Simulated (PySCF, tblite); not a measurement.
**C₂H₁₁FGe₂Si₂: geometry, infrared bands and NMR shifts**

Wanted: the infrared bands and NMR shifts of C₂H₁₁FGe₂Si₂ (`[F][GeH2][C@H]1[SiH2]C[SiH2][GeH2]1`), by calculation.

Programs: tblite 0.8.0 and PySCF 2.14.0, with density-fitted response routines of our own. Each step states its level of theory. These are calculated values for one molecule in the gas phase, unless marked as measured. Atoms are numbered from 0 throughout.

**1. Starting geometry**

18 atoms, charge 0, multiplicity 1; geometry from: force field or distance geometry start.

Bonds of the start (Å): F0–Ge1 1.75, Ge1–C2 1.91, C2–Si3 1.85, Si3–C4 1.83, C4–Si5 1.85, Si5–Ge6 2.34, Ge6–C2 1.96, Ge1–H7 1.53, Ge1–H8 1.57, C2–H9 1.12, Si3–H10 1.48, Si3–H11 1.46, C4–H12 1.12, C4–H13 1.10, Si5–H14 1.47, Si5–H15 1.44, Ge6–H16 1.53, Ge6–H17 1.54.

**2. Relaxing the molecule with GFN2-xTB**

The job: settings as JSON, then the geometry in Å.

```
{"job": {"kind": "relax", "xc": "GFN2-xTB", "basis": "xTB"}, "charge": 0, "multiplicity": 1}
F      2.324400     2.790600    -0.066100
Ge     2.477100     1.052000    -0.217500
C      0.912700     0.107100     0.344000
Si    -0.594700     1.158400     0.538500
C     -2.123400     0.182200     0.263600
Si    -1.720300    -1.613700     0.070300
Ge     0.414200    -1.361200    -0.851400
H      2.850700     0.659400    -1.647200
H      3.652400     0.574000     0.704900
H      1.115200    -0.376600     1.331400
H     -0.686100     1.737000     1.899100
H     -0.504700     2.292500    -0.381900
H     -2.578700     0.533700    -0.697000
H     -2.899900     0.337400     1.022300
H     -1.602100    -2.204700     1.412300
H     -2.624800    -2.334400    -0.794700
H      0.307300    -0.907800    -2.307600
H      1.271900    -2.619400    -0.634800
```

The run is started by

```console
$ OMP_NUM_THREADS=1 python probes_run.py task.json out
```

One launch serves the whole session: the jobs run in the order shown.

Standard output:

```text
step      E/eV     max force
  0    -596.86145    2.344
  1    -597.05318    0.970
  2    -597.13596    0.528
  3    -597.20085    0.598
  4    -597.26369    0.713
  5    -597.32605    0.584
  6    -597.36532    0.385
  7    -597.38577    0.414
  8    -597.39804    0.313
  9    -597.40709    0.237
 10    -597.41598    0.172
 11    -597.42273    0.190
 12    -597.42744    0.152
 13    -597.43004    0.133
 14    -597.43169    0.101
 15    -597.43295    0.095
 16    -597.43413    0.087
 17    -597.43536    0.096
 18    -597.43646    0.096
 19    -597.43722    0.064
 20    -597.43770    0.047
 21    -597.43809    0.044
 22    -597.43852    0.057
 23    -597.43899    0.065
 24    -597.43945    0.068
 25    -597.43988    0.057
 26    -597.44032    0.051
 27    -597.44087    0.060
 28    -597.44154    0.063
 29    -597.44227    0.076
 30    -597.44303    0.072
 31    -597.44386    0.077
 32    -597.44482    0.102
 33    -597.44597    0.098
 34    -597.44724    0.087
 35    -597.44853    0.102
 36    -597.44993    0.105
 37    -597.45163    0.108
 38    -597.45355    0.094
 39    -597.45538    0.091
 40    -597.45685    0.086
 41    -597.45793    0.071
 42    -597.45883    0.066
 43    -597.45980    0.069
 44    -597.46093    0.092
 45    -597.46228    0.112
 46    -597.46391    0.142
 47    -597.46577    0.137
 48    -597.46752    0.088
 49    -597.46898    0.097
 50    -597.47037    0.086
 51    -597.47143    0.139
 52    -597.47301    0.118
 53    -597.47454    0.098
 54    -597.47672    0.097
 55    -597.47795    0.110
 56    -597.48032    0.111
 57    -597.48281    0.161
 58    -597.48567    0.152
 59    -597.48675    0.157
 60    -597.48871    0.129
 61    -597.49060    0.087
 62    -597.49217    0.083
 63    -597.49660    0.108
 64    -597.49899    0.126
 65    -597.50118    0.109
 66    -597.50286    0.086
 67    -597.50418    0.077
 68    -597.50579    0.115
 69    -597.50802    0.143
 70    -597.51123    0.154
 71    -597.51424    0.129
 72    -597.51596    0.146
 73    -597.51731    0.085
 74    -597.51819    0.065
 75    -597.51936    0.079
 76    -597.52039    0.113
 77    -597.52212    0.125
 78    -597.52441    0.083
 79    -597.52532    0.079
 80    -597.52604    0.074
 81    -597.52696    0.107
 82    -597.52851    0.122
 83    -597.53034    0.092
 84    -597.53185    0.065
 85    -597.53275    0.063
 86    -597.53331    0.074
 87    -597.53384    0.068
 88    -597.53465    0.046
 89    -597.53521    0.065
 90    -597.53567    0.059
 91    -597.53601    0.033
 92    -597.53626    0.029
 93    -597.53642    0.026
 94    -597.53654    0.031
 95    -597.53667    0.028
 96    -597.53682    0.025
 97    -597.53696    0.028
 98    -597.53707    0.027
 99    -597.53716    0.025
100    -597.53727    0.025
101    -597.53744    0.030
102    -597.53766    0.037
103    -597.53784    0.030
104    -597.53796    0.023
105    -597.53806    0.024
106    -597.53819    0.031
107    -597.53843    0.043
108    -597.53877    0.051
109    -597.53911    0.046
110    -597.53931    0.023
111    -597.53943    0.023
112    -597.53955    0.027
113    -597.53974    0.035
114    -597.54004    0.047
115    -597.54041    0.066
116    -597.54075    0.060
117    -597.54103    0.037
118    -597.54124    0.031
119    -597.54141    0.024
120    -597.54156    0.033
121    -597.54173    0.033
122    -597.54189    0.029
123    -597.54202    0.021
124    -597.54212    0.019
125    -597.54222    0.018
126    -597.54233    0.025
127    -597.54246    0.027
128    -597.54254    0.017
129    -597.54258    0.011
130    -597.54259    0.009
```

Relaxation path: (not every step is listed)

```
step  energy from step 0 (eV)  largest force (eV/Å)
   0                   0.0000                2.3438
   1                  -0.1917                0.9704
   2                  -0.2745                0.5284
   3                  -0.3394                0.5983
   4                  -0.4022                0.7126
   5                  -0.4646                0.5841
   6                  -0.5039                0.3845
   7                  -0.5243                0.4144
   8                  -0.5366                0.3130
  19                  -0.5758                0.0638
  30                  -0.5816                0.0718
  41                  -0.5965                0.0708
  52                  -0.6116                0.1183
  63                  -0.6351                0.1080
  74                  -0.6567                0.0645
  85                  -0.6713                0.0632
  96                  -0.6754                0.0251
 107                  -0.6770                0.0428
 118                  -0.6798                0.0306
 125                  -0.6808                0.0184
 126                  -0.6809                0.0246
 127                  -0.6810                0.0271
 128                  -0.6811                0.0175
 129                  -0.6811                0.0112
 130                  -0.6811                0.0088
```

Close pairs (by a distance rule), those that changed most:

```
  bond  before (Å)  after (Å)  change (Å)
Si3–C4       1.835      1.912      +0.078
C2–Si3       1.848      1.907      +0.059
Ge1–H8       1.569      1.512      -0.057
C4–Si5       1.851      1.904      +0.053
C2–Ge6       1.958      2.000      +0.042
Ge1–C2       1.912      1.952      +0.040
C4–H12       1.120      1.087      -0.033
 C2–H9       1.118      1.092      -0.026
```

The next job starts from the end point, and lists it.

**3. Harmonic vibrations with GFN2-xTB**

The job: settings as JSON, then the geometry in Å.

```
{"job": {"kind": "ir", "xc": "GFN2-xTB", "basis": "xTB"}, "charge": 0, "multiplicity": 1}
F      2.576156     2.607730     0.434953
Ge     2.460368     1.024654    -0.342535
C      0.904516     0.138798     0.435186
Si    -0.628165     1.268375     0.333280
C     -2.110729     0.095053     0.620141
Si    -1.880589    -1.557007    -0.297853
Ge     0.466066    -1.605495    -0.439426
H      2.346934     1.417324    -1.793960
H      3.827978     0.454984    -0.042147
H      1.124488    -0.048212     1.488610
H     -0.588804     2.313515     1.360665
H     -0.743524     1.848610    -1.014052
H     -3.035831     0.588557     0.334541
H     -2.194939    -0.103649     1.688256
H     -2.445657    -2.687441     0.446850
H     -2.488246    -1.512054    -1.632042
H      1.078138    -1.575217    -1.828098
H      1.323083    -2.662210     0.235977
```

Standard output:

```text
mode    cm-1     km/mol
  1      31.9      1.57
  2      37.2      2.60
  3      81.3      3.44
  4      97.2      0.17
  5     139.4      2.69
  6     161.0     10.48
  7     189.0      0.66
  8     253.9      3.25
  9     292.8     25.20
 10     360.4      9.06
 11     389.8     25.05
 12     420.8     22.70
 13     432.0     14.03
 14     456.9    150.39
 15     496.3     47.25
 16     528.4     24.73
 17     539.7     92.66
 18     572.2    111.28
 19     580.2      3.45
 20     608.6     53.40
 21     638.7     80.00
 22     648.8     71.15
 23     667.7     71.03
 24     683.1    135.65
 25     709.0    313.91
 26     743.1    248.63
 27     756.1    309.89
 28     769.8    402.15
 29     778.1    172.64
 30     787.7    353.20
 31     809.2    100.36
 32     876.3    189.31
 33     986.3      5.84
 34    1021.2     37.57
 35    1041.2     87.72
 36    1110.7     80.42
 37    1454.2      1.83
 38    1829.1    355.75
 39    1870.2    358.88
 40    1901.1    355.83
 41    1945.5    670.73
 42    2193.5    165.89
 43    2213.6    272.61
 44    2217.5    516.90
 45    2244.1    338.94
 46    2914.8     31.65
 47    2979.5     24.79
 48    3013.2     19.67
```

Which atoms move in the most intense modes:

```
cm⁻¹  km/mol                      atoms
 770   402.1         H14 32 %, H15 30 %
 788   353.2  H8 25 %, H7 25 %, C4 18 %
1829   355.8         H17 56 %, H16 42 %
1870   358.9           H8 69 %, H7 29 %
1901   355.8         H16 54 %, H17 39 %
1946   670.7           H7 67 %, H8 26 %
2218   516.9         H15 80 %, H14 10 %
2244   338.9                   H10 96 %
```

**4. NMR shieldings: PBE0/pcSseg-1**

Same as in step 3 but for these lines:

```diff
@@ -1,2 +1,2 @@
-{"job": {"kind": "ir", "xc": "GFN2-xTB", "basis": "xTB"}, "charge": 0, "multiplicity": 1}
+{"job": {"kind": "nmr", "xc": "PBE0", "basis": "pcSseg-1"}, "charge": 0, "multiplicity": 1}
 F      2.576156     2.607730     0.434953
```

With the program's defaults for keys left out, this is: GIAO PBE0/pcSseg-1 NMR shielding, non-relativistic, gas phase.

Standard output:

```text
coarse grid: 70512 points
cycle   1  E = -4914.1048390439  dE = -9.534e-01  |g| = 1.388e+00  |ddm| = 4.106e+00
cycle   2  E = -4913.8853686004  dE =  2.195e-01  |g| = 1.748e+00  |ddm| = 1.748e+00
cycle   3  E = -4914.2683750276  dE = -3.830e-01  |g| = 2.920e-01  |ddm| = 1.258e+00
cycle   4  E = -4914.2808956449  dE = -1.252e-02  |g| = 8.243e-02  |ddm| = 2.049e-01
cycle   5  E = -4914.2815906502  dE = -6.950e-04  |g| = 1.649e-02  |ddm| = 5.762e-02
cycle   6  E = -4914.2816577237  dE = -6.707e-05  |g| = 5.949e-03  |ddm| = 2.397e-02
cycle   7  E = -4914.2816658258  dE = -8.102e-06  |g| = 1.354e-03  |ddm| = 6.870e-03
final grid: 143040 points
cycle   8  E = -4914.2816036550  dE =  1.107e-07  |g| = 1.776e-03  |ddm| = 4.624e-03
cycle   9  E = -4914.2816029872  dE =  6.678e-07  |g| = 2.500e-03  |ddm| = 4.277e-03
cycle  10  E = -4914.2816043584  dE = -1.371e-06  |g| = 2.090e-04  |ddm| = 2.435e-03
cycle  11  E = -4914.2816043702  dE = -1.177e-08  |g| = 4.447e-05  |ddm| = 2.602e-04
cycle  12  E = -4914.2816043705  dE = -3.529e-10  |g| = 6.486e-06  |ddm| = 4.220e-05
converged SCF energy = -4914.2816043705

GIAO shielding tensors (ppm)
atom      isotropic    diamagn.    paramagn.     s11        s22        s33       span
  0 F      398.147     475.280     -77.133    367.155    376.312    450.974     83.819
  1 Ge    1280.175    2753.904   -1473.729   1110.537   1292.173   1437.814    327.277
  2 C      190.472     262.206     -71.735    173.384    193.107    204.924     31.540
  3 Si     374.682     881.013    -506.331    302.737    398.245    423.064    120.327
  4 C      195.498     258.275     -62.778    186.642    191.735    208.116     21.474
  5 Si     417.565     880.076    -462.511    375.497    406.494    470.705     95.209
  6 Ge    1588.679    2758.285   -1169.606   1474.339   1565.832   1725.865    251.526
  7 H       26.318      28.637      -2.319     19.707     22.321     36.926     17.219
  8 H       25.919      27.715      -1.797     18.348     21.721     37.687     19.338
  9 H       31.444      33.862      -2.417     25.981     28.336     40.017     14.036
 10 H       26.671      29.901      -3.231     21.265     25.639     33.108     11.843
 11 H       27.437      30.501      -3.064     22.821     26.391     33.100     10.279
 12 H       31.402      29.411       1.991     25.108     27.679     41.419     16.311
 13 H       31.768      31.327       0.441     26.384     28.254     40.666     14.282
 14 H       27.398      27.974      -0.576     23.101     24.639     34.453     11.352
 15 H       27.535      28.124      -0.589     23.392     24.860     34.354     10.963
 16 H       28.060      30.723      -2.663     20.431     24.158     39.591     19.160
 17 H       27.635      30.165      -2.530     20.150     22.404     40.351     20.201
```

Wall time 64 s (1 thread of Arm Neoverse V2, shared host); peak memory 1.1 GiB.

The references, computed at this level on geometries of the same kind, shield at (ppm): 1H TMS 31.72, 13C TMS 186.9, 29Si TMS 349.2, 19F CFCl3 170.9, 73Ge GeMe4 1331. Their shielding less the atom's gives the shift. The references are single molecules in the gas phase, so shifts against H2O, NH3, PH3, H3PO4 or CFCl3 are not on the usual liquid scales and can be off by tens of ppm.

```
atoms                                                    environment  σ (ppm)  δ (ppm)
   C2                                   sp3 CH bonded to 2 Ge and Si    190.5     -3.5
   C4                                         sp3 CH2 bonded to 2 Si    195.5     -8.6
   H8                         hydrogen on a germanium bonded to C, F    25.92     5.80
   H7                         hydrogen on a germanium bonded to C, F    26.32     5.40
  H10      hydrogen on a silicon bonded to 2 C, in a 5-membered ring    26.67     5.05
  H14    hydrogen on a silicon bonded to C, Ge, in a 5-membered ring    27.40     4.32
  H11      hydrogen on a silicon bonded to 2 C, in a 5-membered ring    27.44     4.28
  H15    hydrogen on a silicon bonded to C, Ge, in a 5-membered ring    27.54     4.18
  H17  hydrogen on a germanium bonded to C, Si, in a 5-membered ring    27.64     4.08
  H16  hydrogen on a germanium bonded to C, Si, in a 5-membered ring    28.06     3.66
  H12                          hydrogen on an sp3 CH2 bonded to 2 Si    31.40     0.31
   H9                    hydrogen on an sp3 CH bonded to 2 Ge and Si    31.44     0.27
  H13                          hydrogen on an sp3 CH2 bonded to 2 Si    31.77    -0.05
   F0                                          fluorine bonded to Ge    398.1   -227.2
  Ge1                                  germanium bonded to C, F, 2 H     1280       51
  Ge6           germanium bonded to C, Si, 2 H, in a 5-membered ring     1589     -258
  Si3               silicon bonded to 2 C, 2 H, in a 5-membered ring    374.7    -25.5
  Si5             silicon bonded to C, Ge, 2 H, in a 5-membered ring    417.6    -68.4
```

Charges from the same density, by scheme (e):

```
atoms  Mulliken    IAO  Hirshfeld  ESP fit
   F0     -0.52  -0.55      -0.27    -0.36
  Ge1      0.80   0.94       0.42     0.54
   C2     -1.08  -0.87      -0.27    -0.49
  Si3      0.72   0.76       0.33     0.52
   C4     -0.86  -0.82      -0.25    -0.54
  Si5      0.56   0.49       0.26     0.41
  Ge6      0.01   0.31       0.23     0.05
```

Mayer bond orders: F0–Ge1 0.76, Ge1–C2 0.91, C2–Si3 0.82, Si3–C4 0.89, C4–Si5 0.91, Si5–Ge6 0.89, Ge6–C2 0.86.

Ring of atoms C2, Si3, C4, Si5, Ge6: NICS(0) -4.0, NICS(1) -3.4, NICS(1)zz 0.3 ppm (means of both faces).

**5. What came out**

| quantity | value |
| --- | --- |
| strongest single infrared mode (GFN2-xTB) | 1946 cm⁻¹, 671 km/mol |
| zero-point energy (GFN2-xTB) | 66.4 kcal/mol |
| 13C shifts against TMS (PBE0/pcSseg-1) | -3.5, -8.6 ppm |
| 1H shifts against TMS (PBE0/pcSseg-1) | 5.80, 5.40, 5.05, 4.32, 4.28, 4.18, 4.08, 3.66, 0.31, 0.27, -0.05 ppm |
| 19F shifts against CFCl3 (PBE0/pcSseg-1) | -227.2 ppm |
| 73Ge shifts against GeMe4 (PBE0/pcSseg-1) | 51, -258 ppm |
| 29Si shifts against TMS (PBE0/pcSseg-1) | -25.5, -68.4 ppm |

Relaxing lowered the energy by 0.681 eV in 130 steps; the close pair that moved most is Si3–C4, from 1.835 to 1.912 Å. All 48 modes are real, so the xTB geometry is a minimum. The strongest single mode, at 1946 cm⁻¹, moves mainly H7. GFN2-xTB is a fitted tight-binding method: band positions and strengths are rough. Its intensities can rank the bands wrongly. At PBE0/pcSseg-1: The largest span, 327 ppm, is at Ge1, where the paramagnetic term is -1474 ppm. Spin-orbit coupling is left out, which matters for shieldings and couplings at and beside the heavy atoms.
